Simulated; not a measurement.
**SrTl2: a Sr atom hops into a vacancy**

One Sr atom is taken out of a 2×2×1 supercell of SrTl2. How high is the barrier for its neighbour Sr5, 4.07 Å away, to move into the hole? The program relaxes both ends, then the band.

All numbers below are computed with an electronic-structure code (DFT PBE, plane waves, PAW, scalar-relativistic, no spin polarisation).

## 1. Starting point

The cell holds 23 atoms (Sr7Tl16): a = 10.063 Å, b = 10.063 Å, c = 8.148 Å, α = 90.00°, β = 90.00°, γ = 60.00°.

The empty site lies at (0.00, 0.00, 10.20) Å, and Sr5 starts at (0.00, -0.03, 6.13) Å. All atoms were shaken by about 0.02 Å to break the symmetry.

Structure file:

```xyz
23
Lattice="5.0313 8.7145 0.0000 -5.0313 8.7145 0.0000 0.0000 0.0000 8.1479" Properties=species:S:1:pos:R:3 pbc="T T T"
Tl    0.0253    2.9284    3.6835
Tl    0.0076    5.7515    7.7741
Tl   -0.0052    2.9163    0.3711
Tl   -0.0224    5.7935    4.4493
Sr   -0.0019   -0.0338    6.1313
Tl   -2.5186    7.2733    3.7059
Tl   -2.5258   10.1579    7.7444
Tl   -2.5392    7.2839    0.3702
Tl   -2.5243   10.1571    4.4421
Sr   -2.5282    4.3863    2.0205
Sr   -2.5254    4.3631    6.0854
Tl    2.5162    7.2543    3.6898
Tl    2.5209   10.1951    7.7880
Tl    2.5397    7.2536    0.3686
Tl    2.5192   10.1711    4.4636
Sr    2.5283    4.3568    2.0466
Sr    2.5271    4.3774    6.0704
Tl    0.0227   11.6326    3.6578
Tl    0.0042   14.5666    7.7856
Tl    0.0003   11.5967    0.3638
Tl    0.0051   14.5226    4.4604
Sr    0.0476    8.7049    2.0641
Sr    0.0103    8.6997    6.1046
```

## 2. Relaxing the ends and the band

crystal.atoms is the first end and neb.final_atoms the second, which differs in Sr5 alone.

Input file input.yaml:

```yaml
crystal:
  lattice:
    - [5.03134661, 8.71454796, 0.0]
    - [-5.03135, 8.71454992, 0.0]
    - [0.0, 0.0, 8.14793]
  atoms:
    - { symbol: Tl, position: [0.17053076, 0.16550428, 0.45208258] }
    - { symbol: Tl, position: [0.33074883, 0.32924348, 0.95411439] }
    - { symbol: Tl, position: [0.1668074, 0.16784558, 0.04555075] }
    - { symbol: Tl, position: [0.33017826, 0.33462619, 0.54606284] }
    - { symbol: Sr, position: [-0.0021315, -0.00174995, 0.75249301] }
    - { symbol: Tl, position: [0.16701582, 0.66760181, 0.45483151] }
    - { symbol: Tl, position: [0.33180255, 0.83382219, 0.95048044] }
    - { symbol: Tl, position: [0.16557531, 0.67025994, 0.04543485] }
    - { symbol: Tl, position: [0.33191016, 0.83362908, 0.5451785] }
    - { symbol: Sr, position: [0.00042056, 0.50290625, 0.24797278] }
    - { symbol: Sr, position: [-0.00063432, 0.50130013, 0.74685899] }
    - { symbol: Tl, position: [0.66626844, 0.1661698, 0.45285155] }
    - { symbol: Tl, position: [0.83546248, 0.33442619, 0.95583032] }
    - { symbol: Tl, position: [0.6685623, 0.16378788, 0.04524087] }
    - { symbol: Tl, position: [0.8339173, 0.33321795, 0.54781493] }
    - { symbol: Sr, position: [0.50123053, -0.00128389, 0.25118001] }
    - { symbol: Sr, position: [0.50229319, 1.347e-05, 0.74501864] }
    - { symbol: Tl, position: [0.6696785, 0.66517418, 0.44892187] }
    - { symbol: Tl, position: [0.83617876, 0.83534329, 0.95553024] }
    - { symbol: Tl, position: [0.66539544, 0.66533587, 0.04464498] }
    - { symbol: Tl, position: [0.83374353, 0.83272865, 0.5474328] }
    - { symbol: Sr, position: [0.50418428, 0.49471362, 0.25332789] }
    - { symbol: Sr, position: [0.50016913, 0.49812217, 0.74922633] }
kpoints:
  mp_grid: { grid: [2, 2, 2] }
magnetization:
  spin_polarized: false
scf:
  occupations: { method: cold, width: 0.15 }
hamiltonian:
  pseudopotentials: { kind: paw }
  xc: pbe
basis:
  ecutwfc: 420
neb:
  images: 3
  relax_end_points: true
  climbing: true
  f_tol: 0.1
  max_iterations: 40
  order_check: false
  final_atoms:
    - { symbol: Tl, position: [0.17053076, 0.16550428, 0.45208258] }
    - { symbol: Tl, position: [0.33074883, 0.32924348, 0.95411439] }
    - { symbol: Tl, position: [0.1668074, 0.16784558, 0.04555075] }
    - { symbol: Tl, position: [0.33017826, 0.33462619, 0.54606284] }
    - { symbol: Sr, position: [0.00028858, -0.00021019, 1.25145574] }
    - { symbol: Tl, position: [0.16701582, 0.66760181, 0.45483151] }
    - { symbol: Tl, position: [0.33180255, 0.83382219, 0.95048044] }
    - { symbol: Tl, position: [0.16557531, 0.67025994, 0.04543485] }
    - { symbol: Tl, position: [0.33191016, 0.83362908, 0.5451785] }
    - { symbol: Sr, position: [0.00042056, 0.50290625, 0.24797278] }
    - { symbol: Sr, position: [-0.00063432, 0.50130013, 0.74685899] }
    - { symbol: Tl, position: [0.66626844, 0.1661698, 0.45285155] }
    - { symbol: Tl, position: [0.83546248, 0.33442619, 0.95583032] }
    - { symbol: Tl, position: [0.6685623, 0.16378788, 0.04524087] }
    - { symbol: Tl, position: [0.8339173, 0.33321795, 0.54781493] }
    - { symbol: Sr, position: [0.50123053, -0.00128389, 0.25118001] }
    - { symbol: Sr, position: [0.50229319, 1.347e-05, 0.74501864] }
    - { symbol: Tl, position: [0.6696785, 0.66517418, 0.44892187] }
    - { symbol: Tl, position: [0.83617876, 0.83534329, 0.95553024] }
    - { symbol: Tl, position: [0.66539544, 0.66533587, 0.04464498] }
    - { symbol: Tl, position: [0.83374353, 0.83272865, 0.5474328] }
    - { symbol: Sr, position: [0.50418428, 0.49471362, 0.25332789] }
    - { symbol: Sr, position: [0.50016913, 0.49812217, 0.74922633] }
```

Started as:

```
$ dft run input.yaml --threads 4 --pin off --max-ram 8192MiB --backend cpu --events-out ev --progress --plain --runs-dir out
```

The log of the run (excerpt; [...] marks lines left out):

```text
Warning: neb: disabling space-group detection — the band's intermediate images generally break the endpoint symmetry, so no spatial operation reduces the k-mesh or symmetrises the density, except that a semilocal band can use its path's symmetry ahead of convergence; time reversal is [...]
Warning: RAYON_NUM_THREADS=4 ignored (pool sized by the plan → 4); use --threads N
[...]
Pseudopotentials: kind: paw
Pseudopotential: Tl, paw, valence charge 13, recommended cutoff 420 eV (normal), Tl.paw
Pseudopotential: Sr, paw, valence charge 10, recommended cutoff 420 eV (normal), Sr.paw
Functional definition: PBE
[...]
parallel-image band execution: 3 concurrent image workers
NEB image 0
Crystal: 23 atoms, lattice volume = 714.507 Å³
Basis set: ecut = 420 eV, 13947 PW (Γ), exchange–correlation on 144×144×120 points (8 copies of the dense FFT grid, shifted against one another)
Bands: 167, of which v1, the nominal top of the filled ones, is band 139 counted from 1 (138 counted from 0)
Symmetry: 1 space group operations
k-points: 8
[...]
SCF iter   1: F=—  HF=-207921.180900 eV  |F-HF|=—  |Δ(HF+E_count)|=         —  Δρ=1.17e-3  dr2=2.96e-2  ethr=1.77e-3  ⟨swp⟩=10.5  Hψ=7147  notcnv=0
[...]
NSCF: frozen V_eff on 8 k-points
NEB image 4
[...]
NSCF: frozen V_eff on 8 k-points
NEB end point (image 0): max|allowed force component| = 4.856e-1 eV/Å (the criterion of neb.relax_end_points is 2.000e-2)
NEB end point (image 4): max|allowed force component| = 3.862e-1 eV/Å (the criterion of neb.relax_end_points is 2.000e-2)
NEB image 0, for its relaxation
[...]
NEB image 0, for its relaxation
[...]
NEB image 0, for its relaxation
[...]
NEB image 0, for its relaxation
[...]
NEB image 0
[...]
NSCF: frozen V_eff on 8 k-points
NEB end point (image 0): relaxed in 23 SCF iterations, 0.279658 eV lower, largest move of an atom 0.186 Å; not tested for a saddle point
NEB image 4, for its relaxation
[...]
SCF iter   2: F=-207921.211165 eV  HF=-207921.211165 eV  |F-HF|=1.62e-8  |Δ(HF+E_count)|=   1.18e-5  S|Δr|=    0.00e0  Δρ=1.32e-6  dr2=2.05e-8  ethr=1.21e-11  ⟨swp⟩=4.0  Hψ=4638  notcnv=0
[...]
NEB image 4, for its relaxation
[...]
```

## 3. More of the same log

Output, continued (excerpt; [...] marks lines left out):

```text
SCF iter   1: F=—  HF=-207921.454222 eV  |F-HF|=—  |Δ(HF+E_count)|=         —  Δρ=3.85e-3  dr2=1.14e-1  ethr=4.03e-5  ⟨swp⟩=2.0  Hψ=4825  notcnv=0  defer=148
[...]
NEB image 4, for its relaxation
[...]
NEB image 4, for its relaxation
[...]
NEB image 4
[...]
NSCF: frozen V_eff on 8 k-points
NEB end point (image 4): relaxed in 23 SCF iterations, 0.251755 eV lower, largest move of an atom 0.194 Å; not tested for a saddle point
NEB image 1
[...]
NEB image 2
[...]
NEB image 3
[...]
SCF iter   8: F=-207920.266587 eV  HF=-207920.266587 eV  |F-HF|=8.85e-9  |Δ(HF+E_count)|=   2.17e-8  S|Δr|=    0.00e0  Δρ=1.31e-6  dr2=2.06e-8  ethr=3.60e-11  ⟨swp⟩=5.0  Hψ=4683  notcnv=0
[...]
NEB iter   1: max|band force component| = 1.664e0 eV/Å  barrier→ = 2.6118 eV  barrier← = 2.6118 eV  Δτ_max = 0.2000 Å  (43 SCF iters)
[...]
    - { symbol: Tl, position: [0.8241889135564909, 0.35241514815147534, 0.9410298127047331] }
    - { symbol: Tl, position: [0.6476413612999451, 0.17613142140077045, 0.05767134506293211] }
    - { symbol: Tl, position: [0.8406775858616429, 0.319060590922409, 0.5593891582044027] }
    - { symbol: Sr, position: [0.5046640125886316, -0.008690215584032185, 0.25734412602545] }
    - { symbol: Sr, position: [0.4963225476854638, 0.008128072513094858, 0.7416473725467557] }
    - { symbol: Tl, position: [0.6672989938520487, 0.6663466291551797, 0.48166850637648256] }
    - { symbol: Tl, position: [0.8241643925865935, 0.8232164357755835, 0.9411977319124195] }
    - { symbol: Tl, position: [0.6669000175115865, 0.6664224157348638, 0.0672594483117796] }
    - { symbol: Tl, position: [0.8408123040179516, 0.8401166633254055, 0.5595950457763876] }
    - { symbol: Sr, position: [0.5047126083505729, 0.5038606231100187, 0.2574689325686469] }
    - { symbol: Sr, position: [0.49624607798084264, 0.4955199808285116, 0.741778533671874] }
```

Wall time 7.6 min (4 threads of Arm Neoverse V1, shared host); peak memory 4.3 GiB.

## 4. The band, image by image

The 3 inner images lie between the fixed ends 0 and 4. Energy is taken from image 0, and the path length is the program's own coordinate along the band.

| image | path (Å) | energy (eV) | Sr5 x y z (Å) | band force (eV/Å) |
| --- | --- | --- | --- | --- |
| 0 | 0.000 | 0.0000 | 0.00 0.00 6.11 | - |
| 1 | 1.090 | 0.7709 | 0.00 0.00 7.08 | 0.038 |
| 2* | 2.179 | 1.5533 | 0.00 0.00 8.14 | 0.042 |
| 3 | 3.269 | 0.7714 | 0.00 0.00 9.21 | 0.038 |
| 4 | 4.358 | 0.0000 | 0.00 0.00 10.18 | - |

The star marks the climbing image.

image, energy (eV) and a bar:
```
        0      0.000 
        1      0.771 ###############
        2      1.553 ##############################
        3      0.771 ###############
        4      0.000
```

How the highest energy settled:

```csv
iteration,highest image above image 0 (eV),largest band force (eV/Å)
1,2.6118,1.664
2,1.6598,0.633
3,1.5810,0.178
4,1.5533,0.042
```

The band as a trajectory file:

```xyz
23
Lattice="5.031 8.715 0.000 -5.031 8.715 0.000 0.000 0.000 8.148" Properties=species:S:1:pos:R:3 pbc="T T T" image=0 dE=0.0000
Tl    0.003    2.777    3.587
Tl    0.001    5.808    7.808
Tl    0.004    2.772    0.488
Tl    0.005    5.814    4.405
Sr    0.004    0.000    6.106
Tl   -2.627    7.329    3.583
Tl   -2.487   10.184    7.728
Tl   -2.626    7.330    0.484
Tl   -2.485   10.184    4.483
Sr   -2.509    4.361    2.032
Sr   -2.475    4.378    6.105
Tl    2.637    7.330    3.577
Tl    2.493   10.183    7.730
Tl    2.630    7.327    0.478
Tl    2.492   10.182    4.485
Sr    2.515    4.360    2.033
Sr    2.483    4.380    6.107
Tl    0.004   11.621    3.670
Tl    0.005   14.494    7.731
Tl    0.003   11.619    0.394
Tl    0.004   14.494    4.486
Sr    0.004    8.711    2.034
Sr    0.003    8.673    6.109
23
Lattice="5.031 8.715 0.000 -5.031 8.715 0.000 0.000 0.000 8.148" Properties=species:S:1:pos:R:3 pbc="T T T" image=1 dE=0.7709
Tl    0.003    2.787    3.572
Tl    0.002    5.809    7.663
Tl    0.004    2.943    0.471
Tl    0.005    5.812    4.272
Sr    0.003    0.000    7.075
Tl   -2.616    7.323    3.570
Tl   -2.389   10.240    7.734
Tl   -2.478    7.245    0.469
Tl   -2.593   10.121    4.534
Sr   -2.552    4.336    2.067
Sr   -2.466    4.384    6.044
Tl    2.625    7.324    3.567
Tl    2.396   10.240    7.737
Tl    2.484    7.243    0.466
Tl    2.602   10.120    4.536
Sr    2.559    4.335    2.068
Sr    2.474    4.385    6.045
Tl    0.005   11.622    3.857
Tl    0.005   14.381    7.738
Tl    0.002   11.619    0.517
Tl    0.004   14.621    4.538
Sr    0.004    8.762    2.069
Sr    0.004    8.663    6.046
23
Lattice="5.031 8.715 0.000 -5.031 8.715 0.000 0.000 0.000 8.148" Properties=species:S:1:pos:R:3 pbc="T T T" image=2 dE=1.5533
Tl    0.003    2.786    3.584
Tl    0.002    5.810    7.591
Tl    0.004    3.074    0.474
Tl    0.005    5.813    4.215
Sr    0.002    0.000    8.143
Tl   -2.617    7.324    3.582
Tl   -2.368   10.253    7.665
Tl   -2.365    7.181    0.472
Tl   -2.616   10.109    4.555
Sr   -2.576    4.323    2.095
Sr   -2.448    4.395    6.041
Tl    2.626    7.325    3.579
Tl    2.374   10.254    7.667
Tl    2.372    7.179    0.470
Tl    2.624   10.107    4.558
Sr    2.583    4.322    2.097
Sr    2.456    4.396    6.043
Tl    0.005   11.622    3.925
Tl    0.005   14.356    7.669
Tl    0.002   11.619    0.548
Tl    0.003   14.649    4.560
Sr    0.004    8.789    2.098
Sr    0.004    8.643    6.044
23
Lattice="5.031 8.715 0.000 -5.031 8.715 0.000 0.000 0.000 8.148" Properties=species:S:1:pos:R:3 pbc="T T T" image=3 dE=0.7714
Tl    0.003    2.813    3.605
Tl    0.003    5.810    7.622
Tl    0.004    3.049    0.405
Tl    0.005    5.813    4.282
Sr    0.003    0.001    9.212
Tl   -2.594    7.311    3.604
Tl   -2.480   10.188    7.668
Tl   -2.387    7.194    0.403
Tl   -2.614   10.110    4.566
Sr   -2.558    4.333    2.093
Sr   -2.472    4.382    6.069
Tl    2.603    7.312    3.601
Tl    2.486   10.189    7.671
Tl    2.395    7.192    0.401
Tl    2.623   10.108    4.570
Sr    2.565    4.333    2.094
Sr    2.480    4.383    6.071
Tl    0.005   11.623    3.867
Tl    0.005   14.486    7.673
Tl    0.002   11.620    0.476
Tl    0.004   14.648    4.571
Sr    0.004    8.769    2.095
Sr    0.004    8.670    6.072
23
Lattice="5.031 8.715 0.000 -5.031 8.715 0.000 0.000 0.000 8.148" Properties=species:S:1:pos:R:3 pbc="T T T" image=4 dE=0.0000
Tl    0.002    2.938    3.657
Tl    0.003    5.811    7.747
Tl    0.004    2.938    0.411
Tl    0.004    5.813    4.467
Sr    0.004    0.002   10.180
Tl   -2.485    7.248    3.655
Tl   -2.630   10.102    7.650
Tl   -2.484    7.251    0.410
Tl   -2.622   10.106    4.551
Sr   -2.550    4.338    2.030
Sr   -2.514    4.358    6.105
Tl    2.493    7.248    3.652
Tl    2.633   10.105    7.658
Tl    2.493    7.249    0.407
Tl    2.634   10.101    4.559
Sr    2.558    4.337    2.033
Sr    2.522    4.359    6.107
Tl    0.006   11.624    3.736
Tl    0.005   14.655    7.661
Tl    0.001   11.619    0.330
Tl    0.003   14.662    4.561
Sr    0.005    8.761    2.034
Sr    0.003    8.719    6.107
```

## 5. Summary of results

| quantity | value |
| --- | --- |
| relaxation of the ends | 0.280 eV lower, moves up to 0.19 Å; 0.252 eV lower, moves up to 0.19 Å |
| barrier forwards | 1.55 eV |
| barrier backwards | 1.55 eV |
| second end relative to first | 0.000 eV |
| highest image | 2 of 0 to 4, climbing |
| band iterations | 4 |

In words: The barrier from the first end is 1.55 eV, 60 times kT at 300 K, which at an assumed attempt frequency of 10^13 s⁻¹ means a rate near 10^-13 s⁻¹. The ends differ by 1 meV at most. The input switches the test of curvatures off, so the top was not shown to be a first-order saddle. The top still moved by 28 meV in the last iteration, which bounds the digits to trust. In 23 atoms the vacancy feels its images, and neither cell size nor mesh was tested.
